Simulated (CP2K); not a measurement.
**CH7BClN (SMILES C[NH2+][BH2-]Cl) at AM1**

What is the vertical electron affinity of CH7BClN at AM1? 

The calculation is run with CP2K 2026.2.

2 further runs of the same task are left out: 2 set aside as unsound or not needed.

**1. Starting point**

CH7BClN: 11 atoms, total charge 0, spin state singlet. SMILES: `C[NH2+][BH2-]Cl`. The shape is that of a GFN2-xTB optimisation. This is one conformer, not always the lowest.

Bond lengths: C1–N2 1.462 Å, N2–B3 1.630 Å, B3–Cl4 1.846 Å, C1–H5 1.088 Å, C1–H6 1.091 Å, C1–H7 1.088 Å, N2–H8 1.019 Å, N2–H9 1.018 Å, B3–H10 1.184 Å, B3–H11 1.185 Å. Some angles: C1–N2–B3 115.8°, N2–B3–Cl4 101.0°, C1–N2–H8 111.1°, C1–N2–H9 111.1°, B3–N2–H8 105.7°, B3–N2–H9 105.6°, N2–C1–H5 109.1°, N2–C1–H6 111.8°, N2–C1–H7 109.1°, N2–B3–H10 108.3°.

**2. Energy and forces at AM1**

molecule.pdb

```
HETATM    1 C    MOL A   1      -0.118   1.344   0.181  1.00  0.00           C
HETATM    2 N    MOL A   1      -0.423   0.014  -0.343  1.00  0.00           N
HETATM    3 B    MOL A   1       0.532  -1.195   0.188  1.00  0.00           B
HETATM    4 Cl   MOL A   1      -0.196  -2.637  -0.705  1.00  0.00          CL
HETATM    5 H    MOL A   1      -0.191   1.324   1.266  1.00  0.00           H
HETATM    6 H    MOL A   1      -0.799   2.100  -0.212  1.00  0.00           H
HETATM    7 H    MOL A   1       0.904   1.606  -0.085  1.00  0.00           H
HETATM    8 H    MOL A   1      -0.352  -0.005  -1.359  1.00  0.00           H
HETATM    9 H    MOL A   1      -1.374  -0.264  -0.108  1.00  0.00           H
HETATM   10 H    MOL A   1       1.637  -0.985  -0.181  1.00  0.00           H
HETATM   11 H    MOL A   1       0.380  -1.302   1.358  1.00  0.00           H
END
```

gas.inp

```
&GLOBAL
   PROJECT_NAME gas
   RUN_TYPE ENERGY_FORCE
   PRINT_LEVEL MEDIUM
&END

&FORCE_EVAL
   METHOD Quickstep
   &DFT
      ! Quickstep
      &QS
         METHOD AM1
         EPS_DEFAULT 1.0E-10
         &SE
            &COULOMB
               CUTOFF [angstrom] 50
               RC_RANGE [angstrom] 0
            &END
            &EXCHANGE
               CUTOFF [angstrom] 50
               RC_RANGE [angstrom] 0
            &END
         &END
      &END
      &POISSON
         PERIODIC NONE
         POISSON_SOLVER ANALYTIC
      &END
      ! self-consistent field
      &SCF
         SCF_GUESS ATOMIC
         EPS_SCF 1.0E-07
         MAX_SCF 40
         &OT
            MINIMIZER CG
            PRECONDITIONER FULL_SINGLE_INVERSE
         &END
         &OUTER_SCF
            EPS_SCF 1.0E-07
            MAX_SCF 10
         &END
      &END
      &PRINT
         &MOMENTS
            PERIODIC F
            REFERENCE COM
            MAX_MOMENT 1
         &END
         &MO_CUBES
            NLUMO 3
            NHOMO -1
            WRITE_CUBE F
         &END
         &HIRSHFELD OFF
         &END
      &END
   &END
   &SUBSYS
      ! box in angstrom
      &CELL
         ABC 15 16.7 14.7
         PERIODIC NONE
      &END
      &TOPOLOGY
         COORD_FILE_NAME molecule.pdb
         COORD_FILE_FORMAT PDB
         CONN_FILE_FORMAT OFF
         &CENTER_COORDINATES
         &END
      &END
   &END
   &PRINT
      &FORCES ON
      &END
   &END
&END
```

The run is started by

```console
OMP_NUM_THREADS=1 cp2k.psmp gas.inp > gas.out
```

Standard output:

```text
CP2K| version string:                                       CP2K version 2026.2
[...]
 GLOBAL| Method name                                                        CP2K
[...]
 GLOBAL| Run type                                                   ENERGY_FORCE
[...]
                             - Atoms:                                         11
[...]
                             - Spherical basis functions:                     23
[...]
 Number of electrons:                                                         26
[...]
     1 OT CG       0.80E-01    0.0     0.37431451       -26.9254697272 -2.69E+01
[...]
    11 OT CG       0.23E+00    0.0     0.00000008       -32.2140095867 -1.44E-12
  *** SCF run converged in    11 steps ***
  Core-core repulsion energy [eV]:                           1656.66029996978705
  Core Hamiltonian energy [eV]:                             -1389.37234388823140
  Two-electron integral energy [eV]:                        -2287.75147300598610
  Electronic energy [eV]:                                   -2533.24808039122445
  Total energy [eV]:                                         -876.58778042143740
  Atomic reference energy [eV]:                               874.18198499901530
  Heat of formation [kcal/mol]:                               -55.47896480811512
[...]
 SE_DIPOLE| Moment [Debye]          2.16920102      -6.36236016       0.45987694
 SE_DIPOLE| Derivative [a.u.]       0.00000000       0.00000000       0.00000000
 *** WARNING in qs_scf_post_se.F:140 :: Printing of MO cube files not ***
 *** implemented for Semi-Empirical method.                           ***
 ENERGY| Total FORCE_EVAL ( QS ) energy [hartree]            -32.214009586662023
 FORCES| Atomic forces [hartree/bohr]
 FORCES|   Atom     x               y               z               |f|
 FORCES|      1 -3.22257536E-03 -2.12883923E-02 -7.18065881E-03   2.26967509E-02
 FORCES|      2 -2.53260457E-03 -2.78751842E-03 -2.97410859E-03   4.79892350E-03
 FORCES|      3 -1.73953394E-02  1.78305534E-03 -1.32437795E-02   2.19356972E-02
 FORCES|      4  4.33200546E-03 -2.46508222E-03  3.07122481E-03   5.85451309E-03
 FORCES|      5 -2.60499047E-03 -1.27274064E-03  2.56641243E-02   2.58273715E-02
 FORCES|      6 -1.49652128E-02  1.37987962E-02 -9.33890141E-03   2.23959695E-02
 FORCES|      7  2.37588086E-02  5.53118369E-03 -7.30132309E-03   2.54633913E-02
 FORCES|      8  2.58781549E-03  1.39445849E-03  3.84586128E-03   4.84065620E-03
 FORCES|      9  3.70359376E-03  1.74333815E-03  2.23806082E-03   4.66527072E-03
 FORCES|     10  1.15837057E-02  3.89654314E-03 -7.39225050E-03   1.42832298E-02
 FORCES|     11 -5.24520651E-03 -3.33641347E-04  1.26117507E-02   1.36630803E-02
 FORCES| Sum     2.91433544E-16  1.40165657E-15 -4.23272528E-16
 FORCES| Total atomic force                                       1.49289460E-15
[...]
```

Wall time 1.2 s (1 thread of Arm Neoverse N1, shared host); peak memory 0.14 GiB.

**3. The doublet anion, same level**

molecule.pdb is that of step 2.

molecule.inp

```
&GLOBAL
 PROJECT_NAME molecule
 RUN_TYPE ENERGY_FORCE
 PRINT_LEVEL MEDIUM
&END GLOBAL
&FORCE_EVAL
 METHOD QS
 &DFT
  CHARGE -1
  MULTIPLICITY 2
  UKS T
  &QS
   METHOD AM1
   EPS_DEFAULT 1.0E-10
   &SE
    &COULOMB
     CUTOFF [angstrom] 50
     RC_RANGE [angstrom] 0
    &END COULOMB
    &EXCHANGE
     CUTOFF [angstrom] 50
     RC_RANGE [angstrom] 0
    &END EXCHANGE
   &END SE
  &END QS
  &POISSON
   PERIODIC NONE
   POISSON_SOLVER ANALYTIC
  &END POISSON
  &SCF
   SCF_GUESS ATOMIC
   EPS_SCF 1.0E-07
   MAX_SCF 100
   ADDED_MOS 2
   &DIAGONALIZATION
    ALGORITHM STANDARD
   &END DIAGONALIZATION
   &MIXING
    METHOD DIRECT_P_MIXING
    ALPHA 0.4
   &END MIXING
  &END SCF
  &PRINT
   &MOMENTS
    PERIODIC F
    REFERENCE COM
    MAX_MOMENT 1
   &END MOMENTS
   &MO ON
    ENERGIES T
    OCCUPATION_NUMBERS T
    NDIGITS 6
    &EACH
     QS_SCF 0
    &END EACH
    ADD_LAST NUMERIC
   &END MO
   &HIRSHFELD OFF
   &END HIRSHFELD
  &END PRINT
 &END DFT
 &SUBSYS
  &CELL
   ABC 15 16.7 14.7
   PERIODIC NONE
  &END CELL
  &TOPOLOGY
   COORD_FILE_NAME molecule.pdb
   COORD_FILE_FORMAT PDB
   CONN_FILE_FORMAT OFF
   &CENTER_COORDINATES
   &END CENTER_COORDINATES
  &END TOPOLOGY
 &END SUBSYS
 &PRINT
  &FORCES ON
  &END FORCES
 &END PRINT
&END FORCE_EVAL
```

The run is started by

```console
OMP_NUM_THREADS=1 cp2k.psmp -i molecule.inp -o molecule.out
```

Standard output:

```text
CP2K| version string:                                       CP2K version 2026.2
[...]
 GLOBAL| Method name                                                        CP2K
[...]
 GLOBAL| Run type                                                   ENERGY_FORCE
[...]
                             - Atoms:                                         11
[...]
                             - Spherical basis functions:                     23
[...]
 Number of electrons:                                                         14
[...]
     1 P_Mix/Diag. 0.40E+00    0.0     0.51951441       -25.9488668903 -2.59E+01
[...]
    38 DIIS/Diag.  0.76E-07    0.0     0.00000007       -32.1865634066 -3.13E-13
  *** SCF run converged in    38 steps ***
  Core-core repulsion energy [eV]:                           1656.66029996978705
  Core Hamiltonian energy [eV]:                             -1406.95069174266450
  Two-electron integral energy [eV]:                        -2251.10108021509814
  Electronic energy [eV]:                                   -2532.50123185021357
  Total energy [eV]:                                         -875.84093188042652
  Atomic reference energy [eV]:                               874.18198499901530
  Heat of formation [kcal/mol]:                               -38.25622694039602
[...]
 SE_DIPOLE| Moment [Debye]          1.30425685      -0.33769689       0.99653208
 SE_DIPOLE| Derivative [a.u.]       0.00000000       0.00000000       0.00000000
 ENERGY| Total FORCE_EVAL ( QS ) energy [hartree]            -32.186563406601870
 FORCES| Atomic forces [hartree/bohr]
 FORCES|   Atom     x               y               z               |f|
 FORCES|      1  1.04396562E-02  2.54016183E-02  1.36133357E-02   3.06521050E-02
 FORCES|      2  1.00777946E-02 -4.89503303E-02 -2.15380781E-03   5.00233512E-02
 FORCES|      3 -3.98448339E-02  4.79702115E-02 -2.20695819E-02   6.61499692E-02
 FORCES|      4  1.65759983E-03 -2.88772390E-02 -4.57170381E-03   2.92838359E-02
 FORCES|      5 -2.10966064E-03  3.07024722E-03  2.40708392E-02   2.43573888E-02
 FORCES|      6 -1.24876114E-02  1.76139110E-02 -6.54422289E-03   2.25614085E-02
 FORCES|      7  2.14990231E-02  9.18583365E-03 -5.47753729E-03   2.40123083E-02
 FORCES|      8  2.68280587E-03 -5.34822634E-03 -1.22596068E-02   1.36418082E-02
 FORCES|      9 -1.03013090E-02 -8.57904833E-03  3.41743443E-03   1.38345905E-02
 FORCES|     10  1.80364503E-02 -3.52239635E-03 -4.54222373E-03   1.89302036E-02
 FORCES|     11  3.50084968E-04 -7.96458133E-03  1.65170749E-02   1.83404165E-02
 FORCES| Sum    -9.71445147E-17  1.99840144E-15 -4.02455846E-16
 FORCES| Total atomic force                                       2.04083711E-15
[...]
```

Wall time 0.54 s (1 thread of Arm Neoverse N1, shared host); peak memory 0.14 GiB.

**4. What came out**

Level: AM1.

| quantity | value |
| --- | --- |
| singlet CH7BClN: total energy | -32.21401 Eh |
| singlet CH7BClN: dipole moment | 6.74 D |
| singlet CH7BClN: heat of formation at this unrelaxed shape | -55.5 kcal/mol |
| singlet CH7BClN: largest force on an atom | 1.328 eV/Å |
| doublet anion: total energy | -32.18656 Eh |
| doublet anion: HOMO energy (highest over α and β) | 0.10 eV |
| doublet anion: LUMO energy (lowest over α and β) | 8.03 eV |
| doublet anion: heat of formation at this unrelaxed shape | -38.3 kcal/mol |
| doublet anion: largest force on an atom | 3.402 eV/Å |
| vertical electron affinity (to the doublet anion) | -0.747 eV |

The anion lies 0.75 eV (72.1 kJ/mol) above the neutral: the electron isn't bound at this level. The largest force (singlet CH7BClN) is 1.33 eV/Å: the shape isn't a stationary point for this species at this level. The HOMO (doublet anion) lies at positive energy, 0.10 eV: the electron is unbound at this level or held by a compact basis; values depend on the basis.
